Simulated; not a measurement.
# CdSb2C (II-IV-V2 ordering on wurtzite lattice): maximally localised Wannier functions, part 3 of 4

Aim: build maximally localised Wannier functions for CdSb2C (II-IV-V2 ordering on wurtzite lattice) from several sets of trial orbitals, and check spreads and centres, and how well the models interpolate the bands. The runs, in order: PBE, anion s p, 6×6×2; PBE, anion s p, 12×12×4; PBE, anion p, 6×6×2; PBE, all s p, disentangled, 6×6×2; PBE, metal d and anion p, 6×6×2; PBE, metal d, 6×6×2; r2SCAN, anion s p, 6×6×2; r2SCAN, metal d, 6×6×2 (level, trial orbitals, Wannier mesh).

Plane waves, PAW; no spin-orbit coupling unless a run is so named. Earlier steps stand in the parts before.

## (6) PBE, metal d and anion p, 6×6×2

input.yaml

```yaml
crystal:
  lattice:
    - [3.883611167, 0.0, 0.0]
    - [-1.9418055835, 3.363305929, 0.0]
    - [0.0, 0.0, 7.3834847372]
  atoms:
    - { symbol: Cd, position: [0.3333333333, 0.6666666667, 0.0322846902] }
    - { symbol: C, position: [0.6666666667, 0.3333333333, 0.5058247428] }
    - { symbol: Sb, position: [0.3333333333, 0.6666666667, 0.4101986063] }
    - { symbol: Sb, position: [0.6666666667, 0.3333333333, 0.8016919608] }
kpoints:
  mp_grid: { grid: [6, 6, 4] }
  band_path:
    path:
      - [[0.0, 0.0, 0.0], [0.5, 4.947858970582e-18, -3.578513093734e-19], [0.3333333333333, 0.3333333333333, -1.302660979899e-18], [0.0, 0.0, 0.0], [-1.253842679219e-35, -1.15271858232e-35, 0.5], [0.5, 4.75077092817e-18, 0.5], [0.3333333333333, 0.3333333333333, 0.5], [-1.253842679219e-35, -1.15271858232e-35, 0.5]]
      - [[0.5, 4.75077092817e-18, 0.5], [0.5, 4.947858970582e-18, -3.578513093734e-19]]
      - [[0.3333333333333, 0.3333333333333, 0.5], [0.3333333333333, 0.3333333333333, -1.302660979899e-18]]
    npoints: 10
hamiltonian:
  xc: pbe
scf:
  occupations: { method: fermi_dirac, width: 0.02 }
  n_extra_bands: 6
output:
  forces: false
  stress: false
  eigenvalues: true
  wannier:
    kmesh: [6, 6, 2]
    projections:
      - { species: Cd, l: d, shell: 4 }
      - { species: C, l: p, shell: 2 }
      - { species: Sb, l: p, shell: 5 }
    minimise: true
    write_hr: true
    conv_tol: 1.0e-08
    max_iter: 3000
```

On the command line:

```
dft run input.yaml --threads 4 --pin off --max-ram 3686MiB --backend cpu --events-out ev --progress --plain --runs-dir out
```

Log:

```text
Warning: RAYON_NUM_THREADS=4 ignored (pool sized by the plan → 4); use --threads N
scf.n_extra_bands = 6 over 27 filled bands (N_el = 54.0): the run solves 33 bands
Engine: dft, aarch64-unknown-linux-gnu
Pseudopotentials: kind: paw
Pseudopotential: Cd, paw, valence charge 20, recommended cutoff 420 eV (normal), Cd.paw
Pseudopotential: C, paw, valence charge 4, recommended cutoff 420 eV (normal), C.paw
Pseudopotential: Sb, paw, valence charge 15, recommended cutoff 420 eV (normal), Sb.paw
Functional definition: PBE
  parameter kappa = 0.804
  parameter beta = 0.06672455060314922
  exchange = pbe_x(kappa = kappa, mu = beta*pi^2/3)
  correlation = pbe_c(beta = beta)
Crystal: 4 atoms, lattice volume = 96.441 Å³
Basis set: ecut = 420 eV, 1897 PW (Γ)
Bands: 33, of which v1, the nominal top of the filled ones, is band 27 counted from 1 (26 counted from 0)
Symmetry: 6 space group operations
Space group: P3m1 (ITA 156), of the structure as read, at distance tolerance 4.6e-5 Å
k-points: 24 of 144 (time reversal used)
Non-local potential: Cd, projectors of the file, l = 0: 3, l = 1: 2, l = 2: 2, l = 3: 1
Non-local potential: C, projectors of the file, l = 0: 2, l = 1: 2, l = 2: 1
Non-local potential: Sb, projectors of the file, l = 0: 2, l = 1: 2, l = 2: 2, l = 3: 2
PAW form: soft (Blöchl's): semilocal exchange-correlation on the pseudo side does not see the compensation charge
PAW one-centre angular grid: Cd, 590 points (default); XC on 64 Gauss nodes
PAW one-centre angular grid: C, 110 points (default); XC on 64 Gauss nodes
PAW one-centre angular grid: Sb, 590 points (default); XC on 64 Gauss nodes
Initial density: superposition of atomic densities (neutral atoms: chi_scale 0, normalization atom), corrected by the library's trained network
Initial wavefunctions: pseudopotential atomic-orbital guess
Functional: x = pbe(κ = 0.804, μ = 0.2195149727645171), c = pbe(β = 0.06672455060314922)
SCF iter   1: F=—  HF=-21470.827212 eV  |F-HF|=—  |Δ(HF+E_count)|=         —  Δρ=3.69e-3  dr2=3.35e-2  ethr=1.77e-3  ⟨swp⟩=7.1  Hψ=3474  notcnv=0
preconditioner: auto → LDOS  [insulator: Δε(μ)=0.067 eV  Ē_g=9.849 eV  σ=0.020 eV  W_gap=0.67  n_scr=22 (ndim 8)  ℏωp=19.3 eV  f_vac=0.018  D(μ)=1.38/eV (n_scr^D=2)  ε∞_Penn≈4.8  β→1.0]
SCF iter   2: F=—  HF=-21470.824754 eV  |F-HF|=—  |Δ(HF+E_count)|=   2.46e-3  Δρ=2.86e-3  dr2=1.21e-2  ethr=6.20e-5  ⟨swp⟩=3.0  Hψ=1501  notcnv=0  defer=30
SCF iter   3: F=—  HF=-21470.821926 eV  |F-HF|=—  |Δ(HF+E_count)|=   2.83e-3  Δρ=9.01e-4  dr2=1.67e-3  ethr=2.25e-5  ⟨swp⟩=2.7  Hψ=1204  notcnv=0  defer=30
SCF iter   4: F=—  HF=-21470.821657 eV  |F-HF|=—  |Δ(HF+E_count)|=   2.69e-4  Δρ=2.33e-4  dr2=8.25e-5  ethr=3.09e-6  ⟨swp⟩=2.0  Hψ=904  notcnv=0  defer=30
SCF iter   5: F=—  HF=-21470.821640 eV  |F-HF|=—  |Δ(HF+E_count)|=   1.66e-5  Δρ=9.32e-5  dr2=1.51e-5  ethr=1.53e-7  ⟨swp⟩=2.0  Hψ=1313  notcnv=0  defer=30
SCF iter   6: F=—  HF=-21470.821639 eV  |F-HF|=—  |Δ(HF+E_count)|=   8.62e-7  Δρ=2.82e-5  dr2=9.02e-7  ethr=2.80e-8  ⟨swp⟩=2.0  Hψ=1265  notcnv=0  defer=30
SCF iter   7: F=—  HF=-21470.821640 eV  |F-HF|=—  |Δ(HF+E_count)|=   2.02e-7  Δρ=1.09e-5  dr2=1.12e-7  ethr=1.67e-9  ⟨swp⟩=2.0  Hψ=1047  notcnv=0  defer=30
SCF iter   8: F=-21470.821640 eV  HF=-21470.821640 eV  |F-HF|=4.91e-10  |Δ(HF+E_count)|=   1.57e-8  Δρ=2.46e-6  dr2=6.09e-9  ethr=1.85e-10  ⟨swp⟩=7.5  Hψ=2298  notcnv=0
SCF 1 converged in 8 iterations: F = -21470.821640 eV  dr2 = 6.09e-9
NSCF: frozen V_eff on 93 k-points
NSCF: frozen V_eff on 17 k-points
the Wannier pass solved 17 of the 72 points of its mesh, and has the states at the others by symmetry: states obtained by the crystal's operations at points that were solved too leave a residual of 5.02e-13 eV (read by the count's bands and the next), within 8.33e-6 eV
NSCF: frozen V_eff on 17 k-points
the Wannier pass solved 17 of the 72 points of its mesh, and has the states at the others by symmetry: states obtained by the crystal's operations at points that were solved too leave a residual of 3.36e-13 eV (read by the count's bands and the next), within 8.33e-6 eV
SCF converged after 8 iterations
Free energy (F): -21470.821640 eV
Harris-Foulkes:  -21470.821640 eV  (|F-HF|=4.91e-10)
Internal energy: -21470.819564 eV  (E = F + TS)
E sigma→0 (E₀):  -21470.820602 eV
Entropy (-TS):   -0.002075 eV (-0.519 meV/atom)
Fermi energy:    10.198234 eV
--- Per-component energies (eV) ---
  E_band       = -816.090664
  E_kinetic    = 1001.078220
  E_local      = -7172.237484  (includes V_loc(G=0)·N_el)
  E_nonlocal   = 785.677990
  E_hartree    = 3288.118652
  E_xc         = -500.162456
  E_vxc        = -471.731885  (∫ρ·V_xc dr)
  E_paw        = -13332.482578  (= ΣΔE_a)
  E_vpaw       = -1535.112476  (= ΣTr[D̂ρ^β])
  E_aug_tail   = 0.000014  (compensation charges beyond the density's cutoff)
  E_ewald      = -5540.811921
  E_smearing   = -0.002075  (= −TS)
  E_closure    = -0.000000  (closes the sum)
  Σ components = -21470.821640   (vs F -21470.821640, Δ=0.00e0)
--- Band table (eV; the first three rows and the last of 24) ---
  k-point 0: bands = ["-93.0568", "-54.1155", "-54.1155", "-54.1007", "-19.6108", "-19.6108", "-19.5764", "-19.5683", "-19.5683", "-19.0529", "-19.0239", "-19.0239", "-19.0037", "-19.0037", "-3.7044", "-0.4167", "0.8711", "0.9296", "0.9296", "1.0662", "1.0662", "2.3624", "7.3894", "7.3894", "7.5606", "8.5391", "10.8584", "11.9182", "11.9182", "12.6593", "12.6593", "14.1275", "16.4713"]
  k-point 1: bands = ["-93.0568", "-54.1155", "-54.1155", "-54.1007", "-19.6108", "-19.6108", "-19.5764", "-19.5683", "-19.5683", "-19.0529", "-19.0239", "-19.0239", "-19.0037", "-19.0037", "-3.6783", "-0.6002", "0.8147", "0.9293", "0.9293", "1.0659", "1.0659", "2.9476", "6.6180", "7.4019", "7.4019", "8.5332", "11.6255", "11.7482", "11.7482", "12.8551", "12.8551", "14.4052", "16.3620"]
  k-point 2: bands = ["-93.0568", "-54.1155", "-54.1155", "-54.1007", "-19.6108", "-19.6108", "-19.5764", "-19.5683", "-19.5683", "-19.0529", "-19.0239", "-19.0239", "-19.0037", "-19.0037", "-3.6510", "-0.7630", "0.7847", "0.9290", "0.9290", "1.0657", "1.0657", "3.7239", "5.6056", "7.4143", "7.4143", "8.5276", "11.6218", "11.6218", "12.1776", "13.0102", "13.0102", "15.1077", "15.8517"]
  k-point 23: bands = ["-93.0568", "-54.1163", "-54.1163", "-54.1006", "-19.6066", "-19.5980", "-19.5731", "-19.5730", "-19.5644", "-19.0436", "-19.0267", "-19.0263", "-18.9966", "-18.9961", "-1.6648", "0.0276", "0.3651", "0.8694", "1.0684", "1.0792", "1.1698", "2.5421", "4.6297", "5.3593", "6.7887", "7.3150", "8.3856", "10.8817", "11.5440", "12.4862", "13.0642", "13.4676", "14.8642"]
Wannier search: line search 1 of at most 3000: gauge-dependent spread (as the search counts it) 4.0150654 Å², largest recent change 2.0e0 Å² and fall left 1.1e-2 Å² against conv_tol 1.0e-8 Å², 0 stops escaped
WARN: <dir> 28 periodic images of 28 elements of H(R) lie 4.88e-4 to 1.95e-3 Å beyond their element's nearest image, near the 9.77e-4 Å window within which an element is shared among its images; whether they share it moves the interpolated H(k) by 1.8e-2 eV (Frobenius norm, root mean square over the Brillouin zone); at the model's own mesh points H(k) does not change
```

Run time: 9.2 s. Hardware: 4 threads of Arm Neoverse V1, shared host; peak memory 0.45 GiB.

wannier.win names the bands that the functions span: combinations of 16-33 (counted from 1; 27 are filled by count, though the bands overlap). Combinations are drawn from entangled bands, so such a model needn't follow any one band.

The head of wannier.spreads.toml:

```toml
omega_i_ang2 = 28.795674111518977
omega_d_ang2 = 0.14605021743253396
omega_od_ang2 = 3.210801170706826
omega_total_ang2 = 32.15252549965834
least_projectability = 0.3526681040006047
b_vectors_match_mmn = true
n_iter = 45
converged = true
rejected_fitted_steps = 0
```

The functions (centres in Å, on-site energies from the highest level of the last filled band):

```
 n       x      y      z  spread (Å²)  on-site (eV)  nearest atoms  distance (Å)
 1   0.016  2.233  0.242        0.692       -10.506            Cd1          0.02
 2  -0.016  2.232  0.242        0.691       -10.508            Cd1          0.02
 3   0.000  2.261  0.241        0.690       -10.510            Cd1          0.02
 4   0.014  2.239  0.232        0.605       -10.548            Cd1          0.02
 5  -0.014  2.245  0.232        0.606       -10.547            Cd1          0.02
 6   2.093  1.208  3.764        2.393        -5.209             C2          0.18
 7   1.791  1.208  3.764        2.393        -5.209             C2          0.18
 8   1.942  0.946  3.764        2.393        -5.209             C2          0.18
 9   0.441  2.497  2.590        4.096        -2.009            Sb3          0.67
10  -0.441  2.497  2.590        4.096        -2.009            Sb3          0.67
11   0.000  1.733  2.590        4.096        -2.008            Sb3          0.67
12   2.402  1.387  6.425        3.134        -4.377            Sb4          0.73
13   1.481  1.387  6.425        3.134        -4.377            Sb4          0.73
14   1.942  0.589  6.425        3.134        -4.377            Sb4          0.73
```

The largest hoppings ⟨m, 0|H|n, R⟩, one of each Hermitian pair (signs follow the phases of the functions):

```
 m   n      R  distance (Å)  t (eV)
 9  10  0 0 0          0.88  -1.476
10  11  0 0 0          0.88  -1.476
 9  11  0 0 0          0.88  -1.476
11   8  0 1 0          2.83   1.472
 6   9  1 0 0          2.83  -1.472
 7  10  0 0 0          2.83  -1.472
 7   9  0 0 0          2.20   1.326
 7  11  0 0 0          2.20   1.326
```

Interpolated bands at the corners of the path, eV from the highest level of the last filled band (the lowest 6 left out):

```
point     e7     e8     e9    e10    e11    e12   e13   e14
    Γ  -7.32  -4.32  -4.32  -3.06   0.21   0.21  0.95  0.95
    M  -6.80  -6.14  -5.88  -5.58  -4.55  -1.33  0.62  2.14
    K  -7.20  -5.99  -5.12  -4.95  -4.37  -3.89  1.32  1.51
    Γ  -7.32  -4.32  -4.32  -3.06   0.21   0.21  0.95  0.95
    A  -6.39  -4.29  -4.29  -1.70  -0.08  -0.08  1.30  1.30
    L  -7.92  -6.47  -5.52  -5.20  -3.65  -1.65  1.97  3.11
    H  -7.69  -7.08  -5.08  -4.88  -4.35  -3.09  0.90  3.13
    A  -6.39  -4.29  -4.29  -1.70  -0.08  -0.08  1.30  1.30
    L  -7.92  -6.47  -5.52  -5.20  -3.65  -1.65  1.97  3.11
    M  -6.80  -6.14  -5.88  -5.58  -4.55  -1.33  0.62  2.14
    H  -7.69  -7.08  -5.08  -4.88  -4.35  -3.09  0.90  3.13
    K  -7.20  -5.99  -5.12  -4.95  -4.37  -3.89  1.32  1.51
```

Along the path each interpolated band stays within 0.22, 0.12, 0.05, 0.06, 0.03, 1.34, 2.02, 0.73, 0.55, 1.48, 0.66, 0.41 and so on, 0.78 at most for the rest, eV of the nearest computed level, from the lowest band up.

Misses of an eV or more mean that the model does not follow those bands.

## (7) PBE, metal d, 6×6×2

Changes to input.yaml since step 6:

```diff
@@ -29,6 +29,3 @@
     kmesh: [6, 6, 2]
-    projections:
-      - { species: Cd, l: d, shell: 4 }
-      - { species: C, l: p, shell: 2 }
-      - { species: Sb, l: p, shell: 5 }
+    projections: [{ species: Cd, l: d, shell: 4 }]
     minimise: true
@@ -37 +34,5 @@
     max_iter: 3000
+  write_density: true
+  write_potential: true
+  elf: true
+  volumetric_format: npy
```

On the command line:

```
dft run input.yaml --threads 4 --pin off --max-ram 3686MiB --backend cpu --events-out ev --progress --plain --runs-dir out
```

Log, cut to the lines that bear on the results:

```text
Warning: RAYON_NUM_THREADS=4 ignored (pool sized by the plan → 4); use --threads N
scf.n_extra_bands = 6 over 27 filled bands (N_el = 54.0): the run solves 33 bands
[...]
Pseudopotentials: kind: paw
Pseudopotential: Cd, paw, valence charge 20, recommended cutoff 420 eV (normal), Cd.paw
Pseudopotential: C, paw, valence charge 4, recommended cutoff 420 eV (normal), C.paw
Pseudopotential: Sb, paw, valence charge 15, recommended cutoff 420 eV (normal), Sb.paw
Functional definition: PBE
[...]
Crystal: 4 atoms, lattice volume = 96.441 Å³
Basis set: ecut = 420 eV, 1897 PW (Γ)
[...]
Free energy (F): -21470.821640 eV
[...]
E sigma→0 (E₀):  -21470.820602 eV
Entropy (-TS):   -0.002075 eV (-0.519 meV/atom)
Fermi energy:    10.198234 eV
[...]
--- Band table (eV; the first three rows and the last of 24) ---
[...]
Wannier search: line search 1 of at most 3000: gauge-dependent spread (as the search counts it) 0.1699661 Å², largest recent change 2.0e-2 Å² and fall left 1.2e-2 Å² against conv_tol 1.0e-8 Å², 0 stops escaped
WARN: <dir> 30 periodic images of 30 elements of H(R) lie 4.88e-4 to 1.95e-3 Å beyond their element's nearest image, near the 9.77e-4 Å window within which an element is shared among its images; whether they share it moves the interpolated H(k) by 2.1e-2 eV (Frobenius norm, root mean [...]
```

Run time: 7 s. Hardware: 4 threads of Arm Neoverse V1, shared host; peak memory 0.47 GiB.

wannier.win, as written (k points left out):

```
! dft wannier90 interface
! projections by site (counted from 0) and shell: 0 4D
! states of the run's bands (counted from 1): combinations of 16-22
! their least projectability: 0.8393
num_bands = 5
num_wann  = 5
num_iter  = 2000
conv_tol = 1e-8
conv_window = 5
guiding_centres = true
shell_list = 2 1
write_hr = true

begin unit_cell_cart
Ang
  3.8836111669752142  0.0  0.0
  -1.9418055834876071  3.363305929021465  0.0
  0.0  0.0  7.3834847372
end unit_cell_cart

begin atoms_frac
Cd  0.3333333333333333  0.6666666666666666  0.0322846902
C  0.6666666666666666  0.33333333333333326  0.5058247428
Sb  0.3333333333333333  0.6666666666666666  0.4101986063
Sb  0.6666666666666666  0.33333333333333326  0.8016919608
end atoms_frac

mp_grid = 6 6 2
```

wannier.win names the bands that the functions span: combinations of 16-22 (counted from 1; 27 are filled by count, though the bands overlap). Combinations are drawn from entangled bands, so such a model needn't follow any one band.

The head of wannier.spreads.toml:

```toml
omega_i_ang2 = 6.669101415448274
omega_d_ang2 = 0.022480064654775228
omega_od_ang2 = 0.12386599925348518
omega_total_ang2 = 6.815447479356535
least_projectability = 0.8393160186475359
b_vectors_match_mmn = true
n_iter = 23
converged = true
rejected_fitted_steps = 0
```

The functions (centres in Å, on-site energies from the highest level of the last filled band):

```
n       x      y      z  spread (Å²)  on-site (eV)  nearest atoms  distance (Å)
1   0.000  2.242  0.335        1.683       -10.743            Cd1          0.10
2   0.001  2.165  0.107        1.903       -10.832            Cd1          0.15
3  -0.001  2.319  0.107        1.902       -10.831            Cd1          0.15
4  -0.003  2.242  0.231        0.664       -10.659            Cd1          0.01
5   0.003  2.242  0.231        0.664       -10.659            Cd1          0.01
```

Interpolated bands at the corners of the path, eV from the highest level of the last filled band:

```
point      e1      e2      e3      e4      e5
    Γ  -10.84  -10.78  -10.78  -10.64  -10.64
    M  -11.23  -10.79  -10.74  -10.57  -10.51
    K  -11.33  -10.83  -10.64  -10.63  -10.47
    Γ  -10.84  -10.78  -10.78  -10.64  -10.64
    A  -10.92  -10.78  -10.78  -10.64  -10.64
    L  -11.16  -10.76  -10.75  -10.63  -10.51
    H  -11.27  -10.84  -10.64  -10.63  -10.56
    A  -10.92  -10.78  -10.78  -10.64  -10.64
    L  -11.16  -10.76  -10.75  -10.63  -10.51
    M  -11.23  -10.79  -10.74  -10.57  -10.51
    H  -11.27  -10.84  -10.64  -10.63  -10.56
    K  -11.33  -10.83  -10.64  -10.63  -10.47
```

Along the path each interpolated band stays within 0.08, 0.03, 0.01, 0.12, 0.11 eV of the nearest computed level, from the lowest band up.

[end of part 3 of 4]
